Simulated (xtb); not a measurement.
# GFN2-xTB (GBSA toluene, surface grid extreme) run of C2H3ClFI (SMILES CC(F)(Cl)I)

Aim: energy and gradient of C2H3ClFI. 

Program for the calculation: xtb 6.7.1.

3 further runs of the same task are left out: 3 set aside as unsound or not needed.

## Step 1: The system as given

C2H3ClFI: 8 atoms, total charge 0, spin state singlet. As SMILES, `CC(F)(Cl)I`. The shape was relaxed beforehand at GFN2-xTB.

Bond lengths: C1–C2 1.507 Å, C2–F3 1.348 Å, C2–Cl4 1.782 Å, C2–I5 2.188 Å, C1–H6 1.089 Å, C1–H7 1.086 Å, C1–H8 1.090 Å. Some angles: C1–C2–F3 110.7°, C1–C2–Cl4 111.3°, C1–C2–I5 110.9°, F3–C2–Cl4 107.4°, F3–C2–I5 106.8°, Cl4–C2–I5 109.7°, C2–C1–H6 109.6°, C2–C1–H7 110.3°, C2–C1–H8 109.2°, H6–C1–H7 109.4°.

## Step 2: Energy and forces at GFN2-xTB (GBSA toluene, surface grid extreme)

.CHRG

```
0
```

.UHF

```
0
```

detailed.inp

```
$gbsa
   gbsagrid=extreme
$end
```

struc.tmol

```
$coord
     -0.525098198250     -0.758668347254      1.316666677333  c
      0.651596465032      0.419934939414     -0.993863660724  c
      3.159225237888      0.729925612898     -0.666411917849  f
      0.221702668941     -1.524328681168     -3.710193786784  cl
     -0.931748363008      4.174216036686     -1.701717272487  i
     -0.182623132684      0.439852652768      2.954454515024  h
     -2.547974425617     -0.985889016479      1.048665718339  h
      0.329152496387     -2.603135531194      1.646764036783  h
$end
```

Command:

```bash
$ xtb struc.tmol --input detailed.inp --gbsa toluene --gfn 2 --grad > xtb.out 2> xtb.err
```

What it wrote:

```text
* xtb version 6.7.1
[...]
      * Solvation model:               GBSA
        Solvent                        toluene
[...]
        Solvent mass                       9.2140E+01 g/mol
[...]
          :  # basis functions                  35          :
[...]
          :  # electrons                        32          :
[...]
          :  Hamiltonian                  GFN2-xTB          :
[...]
          :  net charge                          0          :
          :  unpaired electrons                  0          :
[...]
   *** convergence criteria satisfied after 14 iterations ***
[...]
         ::                     SUMMARY                     ::
         :::::::::::::::::::::::::::::::::::::::::::::::::::::
         :: total energy             -18.909333402872 Eh    ::
         :: total w/o Gsasa/hb       -18.901992827822 Eh    ::
         :: gradient norm              0.006390691392 Eh/a0 ::
         :: HOMO-LUMO gap              4.089622464706 eV    ::
         ::.................................................::
         :: SCC energy               -18.994917516414 Eh    ::
         :: -> isotropic ES            0.022169551185 Eh    ::
         :: -> anisotropic ES         -0.001251108357 Eh    ::
         :: -> anisotropic XC         -0.002615826172 Eh    ::
         :: -> dispersion             -0.005887568703 Eh    ::
         :: -> Gsolv                  -0.010560722043 Eh    ::
         ::    -> Gelec               -0.003220146993 Eh    ::
         ::    -> Gsasa               -0.011864454922 Eh    ::
         ::    -> Ghb                  0.000000000000 Eh    ::
         ::    -> Gshift               0.004523879872 Eh    ::
[...]
        16        2.0000           -0.4306866             -11.7196 (HOMO)
        17                         -0.2803958              -7.6300 (LUMO)
[...]
     #   Z          covCN         q      C6AA      α(0)
     1   6 c        3.897    -0.126    22.859     6.796
     2   6 c        3.599     0.287    16.734     5.918
     3   9 f        0.928    -0.203    11.258     3.964
     4  17 cl       1.199    -0.157   104.107    15.610
     5  53 i        1.424    -0.087   378.368    33.579
     6   1 h        0.925     0.097     1.812     2.105
     7   1 h        0.925     0.096     1.819     2.109
     8   1 h        0.925     0.093     1.853     2.129
[...]
     #   Z sym  total        # sym  WBO       # sym  WBO       # sym  WBO
 ---------------------------------------------------------------------------
     1   6 c    3.970 --     2 c    1.014     7 h    0.976     6 h    0.969
                             8 h    0.965
     2   6 c    3.862 --     1 c    1.014     3 f    0.982     4 cl   0.950
                             5 i    0.905
     3   9 f    1.108 --     2 c    0.982
     4  17 cl   1.075 --     2 c    0.950
     5  53 i    1.051 --     2 c    0.905
     6   1 h    0.991 --     1 c    0.969
     7   1 h    0.991 --     1 c    0.976
     8   1 h    0.991 --     1 c    0.965
 ---------------------------------------------------------------------------
[...]
molecular dipole:
                 x           y           z       tot (Debye)
 q only:       -0.574      -0.348       0.956
   full:       -0.193      -1.123       0.685       3.379
molecular quadrupole (traceless):
[...]
          | TOTAL ENERGY              -18.909333402872 Eh   |
          | GRADIENT NORM               0.006390691392 Eh/α |
          | HOMO-LUMO GAP               4.089622464706 eV   |
           -------------------------------------------------
[...]
```

Standard error:

```text
normal termination of xtb
```

It took 0.065 s on 1 thread of Intel Xeon at 2.70GHz, shared host.

## Step 3: Results

Level: GFN2-xTB (GBSA toluene, surface grid extreme).

```
                      quantity          value
                  total energy   -18.90933 Eh
                 dipole moment         3.38 D
                   HOMO energy      -11.72 eV
                   LUMO energy       -7.63 eV
                 HOMO–LUMO gap        4.09 eV
             dispersion energy  -15.46 kJ/mol
    solvent term in the energy   -27.7 kJ/mol
      largest force on an atom     0.249 eV/Å
mean polarisability (D4 model)     72.2 bohr³
```
